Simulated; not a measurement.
**La2SiF: further runs on a relaxed guess**

Aim: for this structure of La2SiF, compute bands, density of states and charges.

Program: an electronic-structure code. Level of theory: DFT PBE, scalar-relativistic, plane waves, PAW. These are calculated values, not measurements.

1 further run of the same task is left out (it didn't finish).

## Step 1: The structure to begin with

The structure is hexagonal, space group P-6m2 (No. 187). The conventional cell has a = 4.160 Å, b = 4.160 Å, c = 6.939 Å, α = 90.00°, β = 90.00°, γ = 120.00°. La (site symmetry 3m) has 3 F at 2.96 Å and 3 Si at 2.97 Å as nearest neighbours. Si (site symmetry -6m2) is surrounded by 6 La at 2.97 Å. F (site symmetry -6m2) is surrounded by 6 La at 2.96 Å.

Coordinates:

```cif
data_structure
_symmetry_space_group_name_H-M 'P 1'
_symmetry_Int_Tables_number 1
_cell_length_a 4.1601
_cell_length_b 4.1601
_cell_length_c 6.9385
_cell_angle_alpha 90.000
_cell_angle_beta 90.000
_cell_angle_gamma 120.000
_cell_volume 103.99
loop_
_atom_site_label
_atom_site_type_symbol
_atom_site_fract_x
_atom_site_fract_y
_atom_site_fract_z
_atom_site_occupancy
La1 La 0.66667 0.33333 0.24849 1
La2 La 0.66667 0.33333 0.75151 1
Si1 Si 0.00000 0.00000 0.50000 1
F1 F 0.33333 0.66667 0.00000 1
```

The cell was relaxed beforehand at this level, from a database cell with other species swapped in; it needn't be the stable form of this composition. At a tolerance of 0.05 Å it has space group P-6m2 (No. 187); it has 26.00 Å³/atom, an uncorrected energy of -1.41 eV/atom over the elements.

## Step 2: Static run: bands, density of states and charges

input.yaml reads:

```yaml
crystal:
  lattice:
    - [4.1601008857, 0.0, 0.0]
    - [-2.0800504429, 3.6027530493, 0.0]
    - [0.0, 0.0, 6.9385245558]
  atoms:
    - { symbol: La, position: [0.6666666667, 0.3333333333, 0.2484909037] }
    - { symbol: La, position: [0.6666666667, 0.3333333333, 0.7515090963] }
    - { symbol: Si, position: [0.0, 0.0, 0.5] }
    - { symbol: F, position: [0.3333333333, 0.6666666667, 0.0] }
basis:
  ecutwfc: 420
kpoints:
  mp_grid: { grid: [12, 12, 8] }
  band_path:
    path:
      - [[0.0, 0.0, 0.0], [0.5, 0.0, 0.0], [0.33333333, 0.33333333, 0.0], [0.0, 0.0, 0.0], [0.0, 0.0, 0.5], [0.5, 0.0, 0.5], [0.33333333, 0.33333333, 0.5], [0.0, 0.0, 0.5]]
      - [[0.5, 0.0, 0.5], [0.5, 0.0, 0.0]]
      - [[0.33333333, 0.33333333, 0.5], [0.33333333, 0.33333333, 0.0]]
    npoints: 14
hamiltonian:
  xc: pbe
scf:
  occupations: { method: gaussian, width: 0.1 }
  n_extra_bands: 10
output:
  forces: true
  stress: true
  eigenvalues: true
  populations: true
  dos: { projected: true, de: 0.02, nscf_kmesh: { grid: [15, 15, 10] } }
  bader: true
  write_density: true
  write_potential: true
  elf: true
  volumetric_format: npy
```

Run with:

```bash
> dft run input.yaml --threads 1 --pin off --max-ram 2560MiB --backend cpu --events-out ev --progress --plain --runs-dir out
```

The log of the run:

```text
Warning: RAYON_NUM_THREADS=1 ignored (pool sized by the plan → 1); use --threads N
La: projections on atomic orbitals take those of the free atom [Kr 4d10] 4f0 5s2 5p6 5d1 6s2, of charge +0.00 (hamiltonian.pseudopotentials.projection_atoms); the dataset's partial waves leave at most 1.9e-5 of an orbital's norm unspanned inside its sphere
scf.n_extra_bands = 10 over 17 filled bands (N_el = 33.0): the run solves 27 bands
Engine: dft, x86_64-unknown-linux-gnu
Pseudopotentials: kind: paw
Pseudopotential: La, paw, valence charge 11, recommended cutoff 420 eV (normal), La.paw
Pseudopotential: Si, paw, valence charge 4, recommended cutoff 420 eV (normal), Si.paw
Pseudopotential: F, paw, valence charge 7, recommended cutoff 420 eV (normal), F.paw
Functional definition: PBE
  parameter kappa = 0.804
  parameter beta = 0.06672455060314922
  exchange = pbe_x(kappa = kappa, mu = beta*pi^2/3)
  correlation = pbe_c(beta = beta)
Crystal: 4 atoms, lattice volume = 103.993 Å³
Basis set: ecut = 420 eV, 1997 PW (Γ), exchange–correlation on 60×60×96 points (8 copies of the dense FFT grid, shifted against one another)
Bands: 27, of which v1, the nominal top of the filled ones, is band 17 counted from 1 (16 counted from 0)
Symmetry: 12 space group operations
Space group: P-6m2 (ITA 187), of the structure as read, at distance tolerance 4.7e-5 Å
k-points: 95 of 1152 (time reversal used)
Non-local potential: La, projectors of the file, l = 0: 3, l = 1: 2, l = 2: 2, l = 3: 3
Non-local potential: Si, projectors of the file, l = 0: 2, l = 1: 2, l = 2: 2
Non-local potential: F, projectors of the file, l = 0: 2, l = 1: 2, l = 2: 1
PAW form: soft (Blöchl's): semilocal exchange-correlation on the pseudo side does not see the compensation charge
PAW one-centre angular grid: La, 590 points (default); XC on 64 Gauss nodes
PAW one-centre angular grid: Si, 110 points (default); XC on 64 Gauss nodes
PAW one-centre angular grid: F, 110 points (default); XC on 64 Gauss nodes
Initial density: superposition of atomic densities (neutral atoms: chi_scale 0, normalization atom), corrected by the library's trained network
Initial wavefunctions: pseudopotential atomic-orbital guess
Functional: x = pbe(κ = 0.804, μ = 0.2195149727645171), c = pbe(β = 0.06672455060314922)
SCF iter   1: F=—  HF=-13947.244093 eV  |F-HF|=—  |Δ(HF+E_count)|=         —  Δρ=3.52e-3  dr2=2.67e-2  ethr=1.77e-3  ⟨swp⟩=4.8  Hψ=11104  notcnv=0
preconditioner: auto → Kerker (q_TF=auto, 2.253 Å⁻¹)  [metal: Δε(μ)=0.127 eV  Ē_g=11.080 eV  σ=0.100 eV  W_gap=0.47  n_scr=22 (ndim 8)  ℏωp=18.9 eV  f_vac=0.000  D(μ)=1.10/eV (n_scr^D=2)]
SCF iter   2: F=—  HF=-13947.243575 eV  |F-HF|=—  |Δ(HF+E_count)|=   5.18e-4  Δρ=2.13e-3  dr2=1.18e-2  ethr=8.08e-5  ⟨swp⟩=1.8  Hψ=3561  notcnv=0  defer=19
SCF iter   3: F=—  HF=-13947.243633 eV  |F-HF|=—  |Δ(HF+E_count)|=   5.78e-5  Δρ=5.38e-4  dr2=9.76e-4  ethr=3.57e-5  ⟨swp⟩=2.3  Hψ=3319  notcnv=0  defer=19
SCF iter   4: F=—  HF=-13947.243670 eV  |F-HF|=—  |Δ(HF+E_count)|=   3.75e-5  Δρ=2.46e-4  dr2=1.33e-4  ethr=2.96e-6  ⟨swp⟩=2.3  Hψ=3365  notcnv=0  defer=19
SCF iter   5: F=—  HF=-13947.243686 eV  |F-HF|=—  |Δ(HF+E_count)|=   1.60e-5  Δρ=2.52e-4  dr2=4.09e-5  ethr=4.03e-7  ⟨swp⟩=2.0  Hψ=3598  notcnv=0  defer=19
SCF iter   6: F=—  HF=-13947.243733 eV  |F-HF|=—  |Δ(HF+E_count)|=   4.66e-5  Δρ=1.11e-4  dr2=1.04e-5  ethr=1.24e-7  ⟨swp⟩=2.0  Hψ=3600  notcnv=0  defer=130
SCF iter   7: F=—  HF=-13947.243733 eV  |F-HF|=—  |Δ(HF+E_count)|=   3.50e-7  Δρ=3.66e-5  dr2=1.32e-6  ethr=3.14e-8  ⟨swp⟩=2.0  Hψ=2713  notcnv=0  defer=137
SCF iter   8: F=-13947.243733 eV  HF=-13947.243733 eV  |F-HF|=1.04e-8  |Δ(HF+E_count)|=   1.11e-7  Δρ=6.83e-6  dr2=5.64e-8  ethr=3.03e-10  ⟨swp⟩=16.1  Hψ=22231  notcnv=0
SCF 1 converged in 8 iterations: F = -13947.243733 eV  dr2 = 5.64e-8
NSCF: frozen V_eff on 129 k-points
NSCF: frozen V_eff on 162 k-points
SCF converged after 8 iterations
Free energy (F): -13947.243733 eV
Harris-Foulkes:  -13947.243733 eV  (|F-HF|=1.04e-8)
Internal energy: -13947.238172 eV  (E = F + TS)
E sigma→0 (E₀):  -13947.240952 eV
Entropy (-TS):   -0.005560 eV (-1.390 meV/atom)
Fermi energy:    9.715158 eV
--- Per-component energies (eV) ---
  E_band       = -120.647002
  E_kinetic    = 630.843233
  E_local      = -1422.912977  (includes V_loc(G=0)·N_el)
  E_nonlocal   = 291.158883
  E_hartree    = 509.890959
  E_xc         = -413.983055
  E_vxc        = -444.453574  (∫ρ·V_xc dr)
  E_paw        = -11545.843511  (= ΣΔE_a)
  E_vpaw       = -195.074354  (= ΣTr[D̂ρ^β])
  E_aug_tail   = 0.002044  (compensation charges beyond the density's cutoff)
  E_ewald      = -1996.393749
  E_smearing   = -0.005560  (= −TS)
  E_closure    = -0.000000  (closes the sum)
  Σ components = -13947.243733   (vs F -13947.243733, Δ=0.00e0)
--- Forces (eV/Å), atoms counted from 1 ---
  atom   1  La    -0.00000000     0.00000000    -0.00166916
  atom   2  La    -0.00000000     0.00000000     0.00166916
  atom   3  Si     0.00000000    -0.00000000     0.00000000
  atom   4  F     -0.00000000     0.00000000     0.00000000
  max |Σ_I F_I| component: 1.99e-16 eV/Å
--- Stress (GPa, compression-positive) ---
       -0.002414      -0.000000       0.000000
       -0.000000      -0.002414       0.000000
        0.000000       0.000000      -0.010367
  P = ⅓ Tr σ = -0.0051 GPa (-0.051 kbar)
--- Band table (eV; the first three rows and the last of 95) ---
  k-point 0: bands = ["-23.3145", "-23.1512", "-14.9242", "-7.7152", "-6.8489", "-6.8489", "-6.6701", "-6.6701", "-6.3494", "2.8597", "3.2726", "3.3786", "3.3786", "7.7300", "8.7997", "9.0463", "9.0463", "10.4474", "10.7861", "10.7861", "11.1034", "11.1975", "11.1975", "11.2789", "11.2789", "11.3862", "11.4184"]
  k-point 1: bands = ["-23.3086", "-23.1575", "-14.9239", "-7.6698", "-6.8423", "-6.8423", "-6.6771", "-6.6771", "-6.4095", "2.8140", "3.3565", "3.3801", "3.3801", "7.6218", "8.9293", "9.0349", "9.0349", "10.5765", "10.8224", "10.8224", "11.1137", "11.2126", "11.2126", "11.2799", "11.2799", "11.3735", "11.3770"]
  k-point 2: bands = ["-23.2918", "-23.1751", "-14.9231", "-7.5385", "-6.8234", "-6.8234", "-6.6969", "-6.6969", "-6.5762", "2.7404", "3.3840", "3.3840", "3.5251", "7.3916", "9.0083", "9.0083", "9.2765", "10.8725", "10.9177", "10.9177", "11.1264", "11.2248", "11.2248", "11.2503", "11.3011", "11.3011", "11.3495"]
  k-point 94: bands = ["-23.1969", "-23.1770", "-14.9335", "-7.1402", "-7.1168", "-7.0894", "-7.0699", "-6.9777", "-6.9725", "3.2392", "3.4160", "3.4534", "3.5033", "7.5585", "8.4696", "9.2368", "10.4956", "10.7403", "10.7633", "10.8621", "11.0811", "11.1582", "11.2841", "11.5145", "11.5152", "11.5344", "11.5847"]
--- Löwdin populations: 4 sites ---
  site symbol       q [e]
     0     La     10.5740
     1     La     10.5740
     2     Si      4.2946
     3      F      7.4935
  spilling = 0.001934 (of n_electrons = 33.000000)
--- Bader charges: 4 sites ---
  site symbol  charge [e]  shift [e]
     0     La      1.2679     0.0000
     1     La      1.2679     0.0000
     2     Si     -1.6398     0.0000
     3      F     -0.8959     0.0000
  estimated error of the sums over rays = 5.4e-4 e
```

Run time: 52 s. Hardware: 1 thread of Intel Xeon 6975P-C (Granite Rapids), shared host; peak memory 0.61 GiB.

Site by site:

```csv
atom,Löwdin electrons,Bader charge (e),Bader volume (Å³)
La1,10.57,+1.27,26.6
La2,10.57,+1.27,26.6
Si3,4.29,-1.64,33.5
F4,7.49,-0.90,17.4
```

bands.tsv at the labelled points (eV, zero at the Fermi level; the bands nearest the Fermi level):

```
point  band 13  band 14  band 15  band 16  band 17  band 18  band 19  band 20
    Γ    -6.34    -1.99    -0.92    -0.67    -0.67     0.73     1.07     1.07
    M    -6.32    -2.32    -1.37    -0.84    -0.79     1.18     1.38     1.54
    K    -5.96    -2.35    -1.33    -1.10     0.20     1.06     1.13     1.48
    Γ    -6.34    -1.99    -0.92    -0.67    -0.67     0.73     1.07     1.07
    A    -5.98    -2.61    -0.74    -0.74     0.43     0.85     1.41     1.41
    L    -5.90    -2.13    -1.61    -0.74     0.24     0.72     1.16     1.51
    H    -6.21    -2.16    -1.25    -0.48     0.78     1.02     1.05     1.15
    A    -5.98    -2.61    -0.74    -0.74     0.43     0.85     1.41     1.41
    L    -5.90    -2.13    -1.61    -0.74     0.24     0.72     1.16     1.51
    M    -6.32    -2.32    -1.37    -0.84    -0.79     1.18     1.38     1.54
    H    -6.21    -2.16    -1.25    -0.48     0.78     1.02     1.05     1.15
    K    -5.96    -2.35    -1.33    -1.10     0.20     1.06     1.13     1.48
```

States per cell in windows of 1 eV, from dos.tsv and pdos.tsv (zero at the Fermi level):

```csv
from,to,total,La 5d,La 4f,Si 3s,Si 3p,F 2p
-7,-6,7.53,0.71,0.05,1.04,0.01,5.23
-6,-5,0.46,0.04,0.01,0.16,0.00,0.23
-5,-4,0.00,0.00,0.00,0.00,0.00,0.00
-4,-3,0.00,0.00,0.00,0.00,0.00,0.00
-3,-2,1.18,0.47,0.02,0.00,0.51,0.02
-2,-1,3.18,1.26,0.11,0.01,1.41,0.05
-1,0,2.64,1.49,0.19,0.00,0.79,0.03
```

The solved bands begin to run out at 1.6 eV, so nothing above is shown.

A further 18 or so states lie below the table's range.

Density in a lattice plane of the grid's cell (edges 4.16 and 6.94 Å, at 0.333 of the third edge), which holds La.

Ten even steps from '0' (0.05 e/Å³) to '9' (1.66 e/Å³):
```
00000000111000
00000001344210
00000015899731
00000138989972
00000149988983
00000138999962
00000014798631
00000001233210
00100000011000
01110000000000
00100000011000
00000001233210
00000014798631
00000138999962
00000149988983
00000138989972
00000015899731
00000001344210
00000000111000
00000000000000
```
Columns run along the first of these edges and rows up along the second, over one cell in 14 and 20 even steps from the bottom left corner. Atoms in the plane (fractional): La at (0.67, 0.25), La at (0.67, 0.75).

ELF in the same plane.

Ten even steps from ' ' (0.02) to '@' (0.86):
```
  ......      ..==++++--..  
            ::++%%@@@@##==..
          ..**@@@@@@@@@@%%==
::        ==@@@@##::--%%@@##
::........==@@@@==    **@@##
..::==--..::##@@##--==%%@@++
..==**++--..==%%@@@@@@@@##--
==**%%##**--::--**####++::::
##%%%%%%%%**--::::::::::::==
%%%%%%%%%%##++--......::--**
##%%%%%%%%**--::::::::::::==
==**%%##**--::--**####++::::
..==**++--..==%%@@@@@@@@##--
..::==--..::##@@##--==%%@@++
::........==@@@@==    **@@##
::        ==@@@@##::--%%@@##
          ..**@@@@@@@@@@%%==
            ::++%%@@@@##==..
  ......      ..==++++--..  
  ..::::..    ..::::::..    
```
Columns run along the first of these edges and rows up along the second, over one cell in 14 and 20 even steps from the bottom left corner. Atoms in the plane (fractional): La at (0.67, 0.25), La at (0.67, 0.75).

Both are smooth fields of the valence electrons: close to the nuclei they are not physical.

Maxima of ELF outside the ion cores: 0.84 beside Si, off the lines to its neighbours, 1.1 Å from Si; 0.83 in the shell around Si, 1.0 Å from Si; 0.81 in the shell around F, 0.6 Å from F.

## Step 3: Variant: xc lda, n_extra_bands 1, scf.algorithm direct_min, ecutwfc left out

input.yaml reads:

```yaml
crystal:
  lattice:
    - [4.1601008857, 0.0, 0.0]
    - [-2.0800504429, 3.6027530493, 0.0]
    - [0.0, 0.0, 6.9385245558]
  atoms:
    - { symbol: La, position: [0.6666666667, 0.3333333333, 0.2484909037] }
    - { symbol: La, position: [0.6666666667, 0.3333333333, 0.7515090963] }
    - { symbol: Si, position: [0.0, 0.0, 0.5] }
    - { symbol: F, position: [0.3333333333, 0.6666666667, 0.0] }
kpoints:
  mp_grid: { grid: [12, 12, 8] }
hamiltonian:
  xc: lda
scf:
  occupations: { method: gaussian, width: 0.1 }
  n_extra_bands: 1
  algorithm: direct_min
output:
  forces: true
  eigenvalues: true
  stress: true
```

Run with:

```bash
> dft run input.yaml --threads 1 --pin off --max-ram 2560MiB --backend cpu --events-out ev --progress --plain --runs-dir out
```

The log of the run, shortened:

```text
Warning: RAYON_NUM_THREADS=1 ignored (pool sized by the plan → 1); use --threads N
scf.n_extra_bands = 1 over 17 filled bands (N_el = 33.0): the run solves 18 bands
[...]
[... 4 set-up lines as earlier in the session ...]
Functional definition: SPW92
[...]
Crystal: 4 atoms, lattice volume = 103.993 Å³
Basis set: ecut = 420 eV, 1997 PW (Γ)
Bands: 18, of which v1, the nominal top of the filled ones, is band 17 counted from 1 (16 counted from 0)
[... 2 set-up lines as earlier in the session ...]
k-points: 95 of 1152 (time reversal used)
[...]
Free energy (F): -13557.362226 eV
[...]
E sigma→0 (E₀):  -13557.359252 eV
Entropy (-TS):   -0.005948 eV (-1.487 meV/atom)
Fermi energy:    9.398850 eV
[...]
--- Forces (eV/Å), atoms counted from 1 ---
  atom   1  La    -0.00000000     0.00000000    -0.05946646
  atom   2  La    -0.00000000     0.00000000     0.05946646
  atom   3  Si     0.00000000    -0.00000000     0.00000000
  atom   4  F     -0.00000000     0.00000000     0.00000000
[...]
--- Stress (GPa, compression-positive) ---
       -3.974305      -0.000000       0.000000
       -0.000000      -3.974305       0.000000
        0.000000       0.000000      -4.449763
  P = ⅓ Tr σ = -4.1328 GPa (-41.328 kbar)
--- Band table (eV; the first three rows and the last of 95) ---
  k-point 0: bands = ["-23.6141", "-23.4511", "-14.8519", "-7.9577", "-7.0816", "-7.0816", "-6.8992", "-6.8992", "-6.5871", "2.5742", "2.9000", "3.0204", "3.0204", "7.4422", "8.5069", "8.7646", "8.7646", "10.0134"]
[...]
```

It took 32 s on 1 thread of Intel Xeon 6975P-C (Granite Rapids), shared host; peak memory 0.58 GiB.

```csv
run,ending,energy change,pressure (GPa),gap (eV),force (eV/Å),cycles,time
step 2,converged,-,0.0,0.00,0.00,8,52 s
variant,converged,not comparable,-4.1,0.00,0.06,8,32 s
```

Total energies don't compare across a change of functional; the pressure goes from 0.0 to -4.1 GPa and the largest force goes from 0.00 to 0.06 eV/Å. At this fixed cell a lower pressure means that this functional prefers a smaller volume than the reference.

## Step 4: What came out

| quantity | value |
| --- | --- |
| gap | none (metal) |
| states at the Fermi level | 1.63 per eV per cell |
| Bader charges | La +1.27, Si -1.64, F -0.90 e |

What this shows: There is no gap at this level. Of the projected weight within 0.25 eV of the Fermi level, the largest part is La 5d (81 %). Charge transfer between the atoms is strong (Bader charges up to 1.6 e). Spin-orbit coupling is left out, which matters for the bands of La. The final runs have no spin polarisation, so no magnetic state was tried and one may lie lower.
